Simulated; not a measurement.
# CHGaP (doublet): wave-function methods side by side, cc-pVDZ

The task here is to estimate one member of a computed series from the others.

Method: cc-pVDZ, core rule «outside noble gas», up to 20 orbitals frozen; program: unnamed code, Gaussian basis.

To be run: UHF; CCSD(T) on natural orbitals of UHF; CCSD(T) on UHF; BCCD(T) on natural orbitals of UHF; CISD; CCSDT(Q) on natural orbitals of UHF; CCSDT(Q) on UHF; CASSCF and MRCISD+Q, 9 electrons in 9 orbitals; CASSCF and NEVPT2, 9 electrons in 9 orbitals.

26 further runs of the same task are left out: 1 for a known fault of the program, 13 that didn't finish, 12 set aside as unsound or not needed.

## What is computed

The geometry is a PBE0/def2-TZVP stationary point (not a proven minimum). No spin-orbit coupling is included. The filled d shell of Ga may be among the frozen orbitals whatever the setting's name suggests; the logs give the count.

4 atoms, charge 0, spin multiplicity 2.

Atoms are counted from 1 here; the program's logs count them from 0.

Bond lengths: C1–Ga2 1.912 Å, Ga2–P3 2.281 Å, P3–H4 1.429 Å. Angles: C1–Ga2–P3 177.3°, Ga2–P3–H4 88.1°.

As a file:

| atom | x (Å) | y (Å) | z (Å) |
| --- | --- | --- | --- |
| C1 | 0.0000 | 0.0051 | 2.3514 |
| Ga2 | 0.0000 | 0.0150 | 0.4391 |
| P3 | 0.0000 | -0.0797 | -1.8399 |
| H4 | 0.0000 | 1.3496 | -1.8519 |

The first run:

in.yaml reads:

```yaml
crystal:
  periodic: [false, false, false]
  atoms:
    - {symbol: C, position_ang: [0.000000, 0.005146, 2.351390]}
    - {symbol: Ga, position_ang: [0.000000, 0.015029, 0.439090]}
    - {symbol: P, position_ang: [0.000000, -0.079744, -1.839941]}
    - {symbol: H, position_ang: [0.000000, 1.349568, -1.851901]}
basis:
  gaussian: {orbitals: cc-pVDZ}
magnetization: {spin_polarized: true, initial_magnetization: 1}
hamiltonian: {xc: hf}
output: {orbitals: {seedname: orbitals}}
```

Started as:

```
$ dft run in.yaml --threads 1 --pin off --events-out ev --progress --plain --max-ram 2393MiB
```

Steps of the session up to this table: UHF; CCSD(T) on natural orbitals of UHF; CCSD(T) on UHF; BCCD(T) on natural orbitals of UHF; CISD; CCSDT(Q) on natural orbitals of UHF; CCSDT(Q) on UHF; CASSCF and MRCISD+Q, 9 electrons in 9 orbitals; CASSCF and NEVPT2, 9 electrons in 9 orbitals.

One table of the session follows, with a row left open; its other results are not shown here.

It belongs to the step «Misses and costs». 

```
           method  from RCCSDT(Q) (meV)
              UHF               +8205.2
             RMP2                +441.4
             UMP2                     ?
            RCCSD                +833.1
            UCCSD                +594.2
         RCCSD(T)                +164.6
         UCCSD(T)                +223.2
          BCCD(T)                +225.1
           RCCSDT                +174.6
           UCCSDT                 +99.9
        RCCSDT(Q)                     0
        UCCSDT(Q)                 +16.1
  CASSCF frontier               +6364.7
  NEVPT2 frontier               +1352.5
  MRCISD frontier                +750.1
MRCISD+Q frontier                +107.0
```

Estimate the missing values for UMP2.

The run gave: from RCCSDT(Q) (meV): +1834.9. In the column «from RCCSDT(Q) (meV)» it lies between NEVPT2 frontier (+1352.5) and CASSCF frontier (+6364.7).

Not comparable, so not listed: CISD (they don't share determinant, frozen orbitals or solution with the rows shown, or repeat one).

Limits of these values: The determinant is far from a pure spin state, so its energy mixes those of several spin states (harmless only where they are near-degenerate, as at dissociation). The report flags that the cluster equations may have other roots. Left out of the table: ROHF (another determinant or state than the rows shown). The program flags RCCSD(T), UCCSD(T), BCCD(T), RCCSDT(Q) as in doubt, so the zero of the table is itself unsure. Warnings: spin contamination; coupled cluster took another determinant than the lowest; large T1 diagnostic. Restricted and unrestricted rows rest on different reference determinants; where their highest levels disagree by more than a few hundredths of an eV, they describe different states and don't form one ladder. Warnings in the runs' records: large orbital response.

Run times: 9 timed runs behind this (inputs of 4 atoms) needed 15 s to 6.8 min of wall time each (median 59 s), on one thread of Arm Neoverse V1. Of these: BCCD(T)/cc-pVDZ, 57 s; CCSD(T)/cc-pVDZ (2 runs), 67 s to 1.9 min each; CCSDT(Q)/cc-pVDZ (2 runs), 4.6 to 6.8 min each. This isn't a like-for-like benchmark. The hosts were shared, so the times are rough. The program was a development build.
